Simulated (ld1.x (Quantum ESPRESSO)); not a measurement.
# A TM potential for Pm, from input to tests

Aim: build the potential from the settings below, then test how well it stands in for the atom: other configurations, scattering, ghost states and the plane-wave cutoff that it needs.

Method: ld1.x (Quantum ESPRESSO) 7.5, PBE, scalar-relativistic.

## 1. The design

The settings as typed:

```json
{
  "element": "promethium (Pm, Z = 61)",
  "type": "norm-conserving Troullier–Martins (Kleinman–Bylander form)",
  "frozen core": "[Xe]",
  "valence charge": "7",
  "reference configuration": "4f5 5d0 6s2 6p0",
  "partial waves": "6s (bound): rc 2.80 bohr; 6p (bound, empty): rc 4.20 bohr; 5d (bound, empty): rc 2.15 bohr; 4f (bound): rc 1.20 bohr",
  "local potential": "the f channel",
  "core correction": "not asked for"
}
```

The nodes and maxima of the atom's own shells, from an earlier all-electron run, set the scale for the radii.

All-electron outer shells of the reference configuration (PBE, scalar-relativistic, ld1.x):

```json
{"shell": "5s", "level (eV)": "-41.87", "outermost node (bohr)": "0.70", "outermost maximum (bohr)": "1.29"}
{"shell": "5p", "level (eV)": "-22.67", "outermost node (bohr)": "0.75", "outermost maximum (bohr)": "1.46"}
{"shell": "6s", "level (eV)": "-3.54", "outermost node (bohr)": "1.74", "outermost maximum (bohr)": "3.72"}
{"shell": "4f", "level (eV)": "-2.15", "outermost node (bohr)": "–", "outermost maximum (bohr)": "0.64"}
{"shell": "5d", "level (eV)": "-1.80", "outermost node (bohr)": "0.86", "outermost maximum (bohr)": "2.20"}
{"shell": "6p", "level (eV)": "-1.22", "outermost node (bohr)": "2.10", "outermost maximum (bohr)": "5.02"}
```

## 2. The generation run

Input file Pm.in:

```
 &input
   title='Pm', zed=61., rel=1, dft='PBE', iswitch=3,
   config='[Xe] 4f5 5d0 6s2 6p0',
   nld=4, rlderiv=4.55, eminld=-2.0, emaxld=5.0, deld=0.02
 /
 &inputp
   pseudotype=2, tm=.true., lloc=3,
   nlcc=.false.,
   file_pseudopw='Pm.UPF', file_wfcaegen='ae.wfc', file_wfcncgen='nc.wfc', file_beta='beta', file_chi='chi'
 /
4
6S  1  0   2.00   0.00  2.80  2.80  0.0
6P  2  1   0.00   0.00  4.20  4.20  0.0
5D  3  2   0.00   0.00  2.15  2.15  0.0
4F  4  3   5.00   0.00  1.20  1.20  0.0
 &test
   configts(1)='4f5 5d0 6s2 6p0'
 /
```

Run with:

```bash
$ ld1.x < Pm.in > Pm.out
```

The output, Pm.out (without the banner and most projector matrices):

```text
     Program LD1 v.7.5
     --------------------------- All-electron run ----------------------------

     Pm
     scalar relativistic calculation

     atomic number is 61.00
     dft =PBE   lsd =0 sic =0 latt =0  beta=0.20 tr2=1.0E-14
     Exchange-correlation= PBE
                           (   1   4   3   4   0   0   0)
     mesh =1259 r(mesh) = 100.89962 a.u. xmin = -7.00 dx = 0.01250
     1 Ry =  13.60569312 eV, c = 137.03599908

     n l     nl                  e(Ry)          e(Ha)          e(eV)
     1 0     1S 1( 2.00)     -3309.2406     -1654.6203    -45024.5119
     2 0     2S 1( 2.00)      -538.0379      -269.0189     -7320.3782
     2 1     2P 1( 6.00)      -480.4554      -240.2277     -6536.9290
     3 0     3S 1( 2.00)      -117.3281       -58.6640     -1596.3299
     3 1     3P 1( 6.00)       -99.2502       -49.6251     -1350.3677
     4 0     4S 1( 2.00)       -23.3280       -11.6640      -317.3940
     4 1     4P 1( 6.00)       -17.3969        -8.6985      -236.6970
     3 2     3D 1(10.00)       -74.4846       -37.2423     -1013.4152
     5 0     5S 1( 2.00)        -3.0775        -1.5388       -41.8717
     5 1     5P 1( 6.00)        -1.6663        -0.8331       -22.6710
     4 2     4D 1(10.00)        -9.0225        -4.5113      -122.7576
     4 3     4F 1( 5.00)        -0.1582        -0.0791        -2.1523
     5 2     5D 1( 0.00)        -0.1325        -0.0662        -1.8027
     6 0     6S 1( 2.00)        -0.2603        -0.1302        -3.5419
     6 1     6P 1( 0.00)        -0.0897        -0.0448        -1.2198

     final scf error:  4.2E-15 reached in  32 iterations

     Etot =  -20041.139296 Ry,  -10020.569648 Ha, -272673.591101 eV

     Ekin =   21377.325812 Ry,   10688.662906 Ha,  290853.334783 eV
     Encl =  -48731.525912 Ry,  -24365.762956 Ha, -663026.186972 eV
     Eh   =    7770.315099 Ry,    3885.157549 Ha,  105720.522701 eV
     Exc  =    -457.254295 Ry,    -228.627147 Ha,   -6221.261614 eV

     normalization and overlap integrals

     s(1S/1S) =  1.000000  <r> =   0.0232  <r2> =    0.0007  r(max) =   0.0148
     s(2S/2S) =  1.000000  <r> =   0.0990  <r2> =    0.0116  r(max) =   0.0843
     s(2P/2P) =  1.000000  <r> =   0.0871  <r2> =    0.0093  r(max) =   0.0673
     s(3S/3S) =  1.000000  <r> =   0.2605  <r2> =    0.0775  r(max) =   0.2379
     s(3P/3P) =  1.000000  <r> =   0.2588  <r2> =    0.0776  r(max) =   0.2350
     s(4S/4S) =  1.000000  <r> =   0.5929  <r2> =    0.3966  r(max) =   0.5497
     s(4P/4P) =  1.000000  <r> =   0.6278  <r2> =    0.4481  r(max) =   0.5779
     s(3D/3D) =  1.000000  <r> =   0.2362  <r2> =    0.0657  r(max) =   0.1924
     s(5S/5S) =  1.000000  <r> =   1.4405  <r2> =    2.3351  r(max) =   1.2861
     s(5P/5P) =  1.000000  <r> =   1.6938  <r2> =    3.2647  r(max) =   1.4574
     s(4D/4D) =  1.000000  <r> =   0.6882  <r2> =    0.5498  r(max) =   0.6000
     s(4F/4F) =  1.000000  <r> =   1.0687  <r2> =    1.6306  r(max) =   0.6387
     s(5D/5D) =  1.000000  <r> =   3.3295  <r2> =   13.9176  r(max) =   2.2015
     s(6S/6S) =  1.000000  <r> =   4.3769  <r2> =   21.7639  r(max) =   3.7215
     s(6P/6P) =  1.000000  <r> =   6.1009  <r2> =   42.8032  r(max) =   5.0235

     ------------------------ End of All-electron run ------------------------

     --------------------- Generating NC pseudopotential ---------------------

      Generating local pot.: lloc=3, matching radius rcloc =   1.2000

      Wfc   6S  rcut= 2.827  Using Troullier-Martins method

      Wfc   6P  rcut= 4.217  Using Troullier-Martins method

      Wfc   5D  rcut= 2.147  Using Troullier-Martins method

     ------------------- End of pseudopotential generation -------------------

     [... the all-electron block is printed once more ...]


     Computing logarithmic derivative in   4.57403
     Computing logarithmic derivative in   4.57403
     Computing the partial wave expansion
     R is outside the sphere for l=    0 j= 0.00
     R is outside the sphere for l=    1 j= 0.00
     R is outside the sphere for l=    2 j= 0.00
       no projector for channel:   3

     ---------------------- Testing the pseudopotential ----------------------

     Pm
     scalar relativistic calculation

     atomic number is 61.00   valence charge is  7.00
     dft =PBE   lsd =0 sic =0 latt =0  beta=0.20 tr2=1.0E-14
     mesh =1259 r(mesh) = 100.89962 xmin = -7.00 dx = 0.01250

     n l     nl             e AE (Ry)        e PS (Ry)    De AE-PS (Ry)
     4 3     4F   1( 5.00)       -0.15819       -0.15816       -0.00003
     3 2     5D   1( 0.00)       -0.13249       -0.13249       -0.00000
     1 0     6S   1( 2.00)       -0.26032       -0.26032       -0.00000
     2 1     6P   1( 0.00)       -0.08965       -0.08965       -0.00000

     eps = 4.3E-15  iter = 45

     Etot =  -20041.139296 Ry,  -10020.569648 Ha, -272673.591101 eV
     Etotps =   -27.366079 Ry,     -13.683039 Ha,    -372.334472 eV

     Ekin =     121.655856 Ry,      60.827928 Ha,    1655.212247 eV
     Encl =    -171.179275 Ry,     -85.589638 Ha,   -2329.012689 eV
     Ehrt =      27.976592 Ry,      13.988296 Ha,     380.640919 eV
     Ecxc =      -6.707518 Ry,      -3.353759 Ha,     -91.260436 eV
     Epseu=       0.888267 Ry,       0.444133 Ha,      12.085488 eV

     ---------------------- End of pseudopotential test ----------------------
```

Wall time 3.5 s (1 thread of Intel Xeon Platinum 8488C, shared host). (Generation and the later configuration tests together.)

Partial waves on a coarse radial grid (AE all-electron, PS pseudo):

```
r (bohr)    6p AE   6p PS    6s AE   6s PS
   0.210  -0.0650  0.0013  -0.0991  0.0330
   0.420   0.0907  0.0051   0.1407  0.0636
   0.630   0.0619  0.0114   0.0540  0.0897
   0.840  -0.0589  0.0204  -0.1420  0.1103
   1.050  -0.1480  0.0319  -0.2402  0.1257
   1.260  -0.1803  0.0462  -0.2282  0.1385
   1.470  -0.1666  0.0633  -0.1459  0.1526
   1.680  -0.1231  0.0832  -0.0319  0.1726
   1.890  -0.0639  0.1060   0.0878  0.2033
   2.100   0.0015  0.1317   0.1986  0.2484
   2.310   0.0669  0.1601   0.2938  0.3075
   2.520   0.1291  0.1910   0.3714  0.3729
   2.730   0.1861  0.2239   0.4317  0.4318
   2.940   0.2373  0.2580   0.4765  0.4765
   3.150   0.2824  0.2923   0.5079  0.5079
   3.360   0.3216  0.3255   0.5278  0.5278
   3.570   0.3550  0.3561   0.5381  0.5381
   3.780   0.3829  0.3831   0.5402  0.5402
   3.990   0.4053  0.4054   0.5355  0.5355
   4.200   0.4228  0.4228   0.5252  0.5252
   4.410   0.4354  0.4354   0.5102  0.5102
   4.620   0.4438  0.4438   0.4917  0.4917
   4.830   0.4482  0.4482   0.4706  0.4706
   5.040   0.4491  0.4491   0.4475  0.4475
   5.250   0.4471  0.4471   0.4232  0.4232
   5.460   0.4425  0.4425   0.3984  0.3984
```

## 3. Transferability test

Input file Pm.test.in:

```
 &input
   title='Pm', zed=61., rel=1, dft='PBE', iswitch=2,
   config='[Xe] 4f5 5d0 6s2 6p0'
 /
 &test
   file_pseudo='Pm.UPF', nconf=8,
   configts(1)='4f5 5d0 6s2 6p0',
   configts(2)='4f5 5d0 6s1 6p0',
   configts(3)='4f5 5d0 6s0 6p0',
   configts(4)='4f4 5d0 6s0 6p0',
   configts(5)='4f5 5d0 6s1.5 6p0',
   configts(6)='4f5 5d0 6s0 6p2',
   configts(7)='4f6 5d0 6s0 6p0',
   configts(8)='4f5 5d0 6s0 6p1'
 /
```

Run with:

```bash
$ ld1.x < Pm.test.in > Pm.test.out
```

Pm.test.out, the pseudopotential blocks, each with the warnings that came before it:

```text
     ---------------------- Testing the pseudopotential ----------------------

     Pm
     scalar relativistic calculation

     atomic number is 61.00   valence charge is  7.00
     dft =PBE   lsd =0 sic =0 latt =0  beta=0.20 tr2=1.0E-14
     mesh =1259 r(mesh) = 100.89962 xmin = -7.00 dx = 0.01250

     n l     nl             e AE (Ry)        e PS (Ry)    De AE-PS (Ry)
     4 3     4F   1( 5.00)       -0.15819       -0.15816       -0.00003
     3 2     5D   1( 0.00)       -0.13249       -0.13249       -0.00000
     1 0     6S   1( 2.00)       -0.26032       -0.26032       -0.00000
     2 1     6P   1( 0.00)       -0.08965       -0.08965       -0.00000

     eps = 9.1E-15  iter = 61

     Etot =  -20041.139296 Ry,  -10020.569648 Ha, -272673.591102 eV
     Etotps =   -27.366079 Ry,     -13.683039 Ha,    -372.334472 eV

     Ekin =     121.655856 Ry,      60.827928 Ha,    1655.212248 eV
     Encl =    -171.179275 Ry,     -85.589638 Ha,   -2329.012691 eV
     Ehrt =      27.976592 Ry,      13.988296 Ha,     380.640919 eV
     Ecxc =      -6.707518 Ry,      -3.353759 Ha,     -91.260436 eV
     Epseu=       0.888267 Ry,       0.444133 Ha,      12.085488 eV

     ---------------------- End of pseudopotential test ----------------------

     ---------------------- Testing the pseudopotential ----------------------

     Pm
     [...]
     n l     nl             e AE (Ry)        e PS (Ry)    De AE-PS (Ry)
     4 3     4F   1( 5.00)       -0.59916       -0.59049       -0.00868  !
     3 2     5D   1( 0.00)       -0.53395       -0.52705       -0.00691  !
     1 0     6S   1( 1.00)       -0.61079       -0.60478       -0.00601  !
     2 1     6P   1( 0.00)       -0.38764       -0.38500       -0.00264

     eps = 7.1E-15  iter = 50

     Etot =  -20040.707645 Ry,  -10020.353822 Ha, -272667.718180 eV
     Etotps =   -26.936041 Ry,     -13.468021 Ha,    -366.483511 eV
     dEtot_ae =       0.431652 Ry
     dEtot_ps =       0.430038 Ry,   Delta E=       0.001614 Ry

     [...]
     ---------------------- End of pseudopotential test ----------------------

     Warning: n=2, l=1 expected 0 nodes, found 2
     ---------------------- Testing the pseudopotential ----------------------

     Pm
     [...]
     n l     nl             e AE (Ry)        e PS (Ry)    De AE-PS (Ry)
     4 3     4F   1( 5.00)       -1.11651       -1.11143       -0.00508  !
     3 2     5D   1( 0.00)       -0.99993       -0.97448       -0.02545  !
     1 0     6S   1( 0.00)       -0.99884       -0.96496       -0.03388  !
     2 1     6P   1( 0.00)       -0.71435       -0.71435        0.00000

     eps = 1.1E-15  iter = 12

     Etot =  -20039.903542 Ry,  -10019.951771 Ha, -272656.777801 eV
     Etotps =   -26.152900 Ry,     -13.076450 Ha,    -355.828330 eV
     dEtot_ae =       1.235755 Ry
     dEtot_ps =       1.213179 Ry,   Delta E=       0.022576 Ry

     [...]
     ---------------------- End of pseudopotential test ----------------------

     Warning: n=1, l=0 expected 0 nodes, found 3
     Warning: n=3, l=2 expected 0 nodes, found 1
     ---------------------- Testing the pseudopotential ----------------------

     Pm
     [...]
     n l     nl             e AE (Ry)        e PS (Ry)    De AE-PS (Ry)
     4 3     4F   1( 4.00)       -2.32653       -2.51804        0.19151  !
     3 2     5D   1( 0.00)       -1.78589       -1.78589        0.00000
     1 0     6S   1( 0.00)       -1.59068       -1.59068        0.00000
     2 1     6P   1( 0.00)       -1.22427       -1.22427        0.00000

     eps = 4.9E-16  iter = 12

     Etot =  -20038.198647 Ry,  -10019.099323 Ha, -272633.581522 eV
     Etotps =   -24.367426 Ry,     -12.183713 Ha,    -331.535727 eV
     dEtot_ae =       2.940650 Ry
     dEtot_ps =       2.998652 Ry,   Delta E=      -0.058003 Ry

     [...]
     ---------------------- End of pseudopotential test ----------------------

     ---------------------- Testing the pseudopotential ----------------------

     Pm
     [...]
     n l     nl             e AE (Ry)        e PS (Ry)    De AE-PS (Ry)
     4 3     4F   1( 5.00)       -0.36809       -0.36419       -0.00390
     3 2     5D   1( 0.00)       -0.32406       -0.32177       -0.00229
     1 0     6S   1( 1.50)       -0.42999       -0.42878       -0.00121
     2 1     6P   1( 0.00)       -0.23267       -0.23260       -0.00006

     eps = 7.2E-15  iter = 58

     Etot =  -20040.967306 Ry,  -10020.483653 Ha, -272671.251051 eV
     Etotps =   -27.194256 Ry,     -13.597128 Ha,    -369.996700 eV
     dEtot_ae =       0.171991 Ry
     dEtot_ps =       0.171823 Ry,   Delta E=       0.000168 Ry

     [...]
     ---------------------- End of pseudopotential test ----------------------

     ---------------------- Testing the pseudopotential ----------------------

     Pm
     [...]
     n l     nl             e AE (Ry)        e PS (Ry)    De AE-PS (Ry)
     4 3     4F   1( 5.00)       -0.33170       -0.34772        0.01602  !
     3 2     5D   1( 0.00)       -0.26395       -0.26149       -0.00245
     1 0     6S   1( 0.00)       -0.35318       -0.34664       -0.00655  !
     2 1     6P   1( 2.00)       -0.16492       -0.16319       -0.00173

     eps = 6.2E-15  iter = 17

     Etot =  -20040.780176 Ry,  -10020.390088 Ha, -272668.705022 eV
     Etotps =   -27.011502 Ry,     -13.505751 Ha,    -367.510209 eV
     dEtot_ae =       0.359120 Ry
     dEtot_ps =       0.354577 Ry,   Delta E=       0.004543 Ry

     [...]
     ---------------------- End of pseudopotential test ----------------------

     Warning: convergence not achieved
     Warning: n=4, l=3 expected 0 nodes, found 1
     ---------------------- Testing the pseudopotential ----------------------

     Pm
     [...]
     n l     nl             e AE (Ry)        e PS (Ry)    De AE-PS (Ry)
     4 3     4F   1( 6.00)       -0.23252       -0.00000       -0.23252  !
     3 2     5D   1( 0.00)       -0.39225       -0.39225        0.00000
     1 0     6S   1( 0.00)       -0.52305       -0.52305        0.00000
     2 1     6P   1( 0.00)       -0.32756       -0.32756        0.00000

     eps = 1.3E+00  iter =201

     Etot =  -20040.539892 Ry,  -10020.269946 Ha, -272665.435786 eV
     Etotps =   -10.110252 Ry,      -5.055126 Ha,    -137.556989 eV
     dEtot_ae =       0.599405 Ry
     dEtot_ps =      17.255827 Ry,   Delta E=     -16.656422 Ry

     [...]
     ---------------------- End of pseudopotential test ----------------------

     ---------------------- Testing the pseudopotential ----------------------

     Pm
     [...]
     n l     nl             e AE (Ry)        e PS (Ry)    De AE-PS (Ry)
     4 3     4F   1( 5.00)       -0.68505       -0.69301        0.00796  !
     3 2     5D   1( 0.00)       -0.60081       -0.59139       -0.00942  !
     1 0     6S   1( 0.00)       -0.66019       -0.64706       -0.01313  !
     2 1     6P   1( 1.00)       -0.43491       -0.42987       -0.00504  !

     eps = 5.2E-15  iter = 15

     Etot =  -20040.483290 Ry,  -10020.241645 Ha, -272664.665683 eV
     Etotps =   -26.717756 Ry,     -13.358878 Ha,    -363.513595 eV
     dEtot_ae =       0.656006 Ry
     dEtot_ps =       0.648323 Ry,   Delta E=       0.007684 Ry

     [...]
     ---------------------- End of pseudopotential test ----------------------
```

1 test gave no usable energy difference (4f6 5d0 6s0 6p0).

Energies count from the reference configuration 4f5 5d0 6s2 6p0; the error is all-electron less pseudo. A star marks tests that logged a warning.

| valence configuration | charge | ΔE all-electron (eV) | error AE − PS (meV) |
| --- | --- | --- | --- |
| 4f5 5d0 6s1 6p0 | +1 | 5.873 | +22 |
| 4f5 5d0 6s0 6p0 * | +2 | 16.813 | +307 |
| 4f4 5d0 6s0 6p0 * | +3 | 40.010 | -789 |
| 4f5 5d0 6s1.5 6p0 | +0.5 | 2.340 | +2.3 |
| 4f5 5d0 6s0 6p2 | 0 | 4.886 | +62 |
| 4f5 5d0 6s0 6p1 | +1 | 8.925 | +105 |

## 4. Does it scatter like the atom?

Taken from the files of the generation run. The phase is arctan(r·u′/u) with u = r·R, unwrapped, with energies in Ry. A pole is an energy at which the radial function vanishes at the test radius. The pseudo phase is shifted by a multiple of π to meet the all-electron one at the reference energy. Levels narrower than the energy grid can be missing from the poles. The last column is the largest difference on the grid between −1 and +1 Ry.

```tsv
channel	radius (bohr)	reference (Ry)	poles AE	poles PS	window around the reference with phases within 0.05 rad (Ry)	largest difference near zero (rad)
s	4.57	-0.26	0.25, 3.03	0.13, 0.50, 3.63	below 0.1	3.060
p	4.57	-0.09	-1.67, 0.81, 3.79	0.66, 2.12	-1.6 to 0.7	0.095
d	4.57	-0.13	0.03, 1.93	0.03, 1.92	below 3.1	0.010
f	4.57	-0.16	-0.14, 1.44, 3.74	-0.14, 1.45, 3.80	below 2.3	0.008
```

Phases (rad) along the scan:

```
E (Ry)    s AE    s PS    f AE    f PS
 -2.00   1.396   1.396   1.425   1.425
 -1.52   1.360   1.359   1.407   1.407
 -1.04   1.284   1.282   1.380   1.380
 -0.56   0.968   0.962   1.333   1.333
 -0.08  -1.306  -1.316  -1.862  -1.862
  0.40  -1.627  -4.654  -2.273  -2.272
  0.88  -1.798  -4.834  -4.306  -4.302
  1.36  -2.520  -5.030  -4.685  -4.682
  1.84  -4.390  -6.410  -4.847  -4.841
  2.32  -4.608  -7.597  -5.413  -5.330
  2.80  -4.686  -7.755  -7.592  -7.564
  3.28  -4.737  -7.821  -7.783  -7.774
  3.76  -4.789  -7.865  -7.857  -7.849
  4.24  -4.873  -7.906  -7.918  -7.907
  4.72  -5.187  -7.961  -8.019  -7.989
```

## 5. Cutoff and ghost test in a Bessel basis

This step uses the generator's waves and projectors in a separate script. Basis: spherical Bessel functions vanishing at 20 bohr, q² up to the cutoff; potential fixed at the reference.

All-electron valence levels (Ry): 6s -0.2603, 6p -0.0896, 5d -0.1325, 4f -0.1582. The lowest levels of each channel (Ry) by cutoff; the last column sums, over occupied levels, occupation times the distance from the level at 400 Ry. A positive value at high cutoff is not a bound level.

| cutoff (Ry) | s #1 | s #2 | s #3 | p #1 | p #2 | p #3 | d #1 | d #2 | f #1 | Σ f·Δε (mRy) |
| --- | --- | --- | --- | --- | --- | --- | --- | --- | --- | --- |
| 8 | -12.7112 | -0.2586 | 0.0014 | -3.6964 | -0.0896 | 0.0462 | -0.1119 | 0.0476 | 0.0901 | 1244.4 |
| 25 | -31.0861 | -1.5751 | -0.2601 | -18.9500 | -0.0896 | 0.0459 | -0.1325 | 0.0451 | 0.0901 | 1241.2 |
| 50 | -43.4837 | -5.9297 | -0.2603 | -32.9050 | -0.9338 | -0.0896 | -0.1325 | 0.0451 | 0.0900 | 1240.8 |
| 100 | -48.4056 | -11.7845 | -0.2603 | -40.3234 | -3.1454 | -0.0896 | -6.8892 | -0.1325 | 0.0899 | 1240.2 |
| 180 | -48.7169 | -13.4438 | -0.2603 | -40.9127 | -4.2823 | -0.0896 | -9.3896 | -0.1325 | -0.1327 | 127.2 |
| 230 | -48.7202 | -13.4586 | -0.2603 | -40.9138 | -4.3090 | -0.0896 | -9.4279 | -0.1325 | -0.1573 | 4.3 |
| 300 | -48.7230 | -13.4604 | -0.2603 | -40.9162 | -4.3094 | -0.0896 | -9.4285 | -0.1325 | -0.1579 | 0.9 |
| 400 | -48.7234 | -13.4618 | -0.2603 | -40.9168 | -4.3102 | -0.0896 | -9.4293 | -0.1325 | -0.1581 | 0.0 |

The sum stays within 10 mRy from 230 Ry and within 1 mRy from 300 Ry. The sum leaves out empty levels, which can need more. Ghost test: ghost states, bound below the all-electron valence or empty levels of the same l: s at -662.9 eV, p at -556.7 eV, s at -183.2 eV, d at -128.3 eV, p at -58.6 eV.

## 6. Outcome

```
                                                quantity                                                                            value
               cutoffs for 10 and 1 mRy, occupied levels                                                                230 Ry and 300 Ry
                                            bound ghosts    s at -662.92 eV, p at -556.70 eV, s at -183.16 eV, d at -128.29 eV and 1 more
                            largest test error (AE − PS)  -789 meV, for 4f4 5d0 6s0 6p0 (one of 3 tests with a warning) (1 test unsolved)
largest phase difference near zero energy, channels read                                                                        3.060 rad
```

In words: It has a bound ghost (s, p, d), a state that the atom doesn't have, and that rules the file out. By total energies transferability is poor: the largest error is 789 meV on 40.0 eV, for 4f4 5d0 6s0 6p0. Of the tests 1 gave no usable energy difference, which is a warning in itself. By its cutoff, 230 Ry for the looser tolerance, it is very hard. The slowest occupied level is 4f: taken alone it needs 230 Ry to come within 1 mRy, against 10 Ry for 6s. Near zero energy the largest phase difference among the channels read is 3.06 rad, in the s channel. A step near π is an extra or missing state, not a misfit of shape. All of this concerns the isolated atom, not yet a solid.
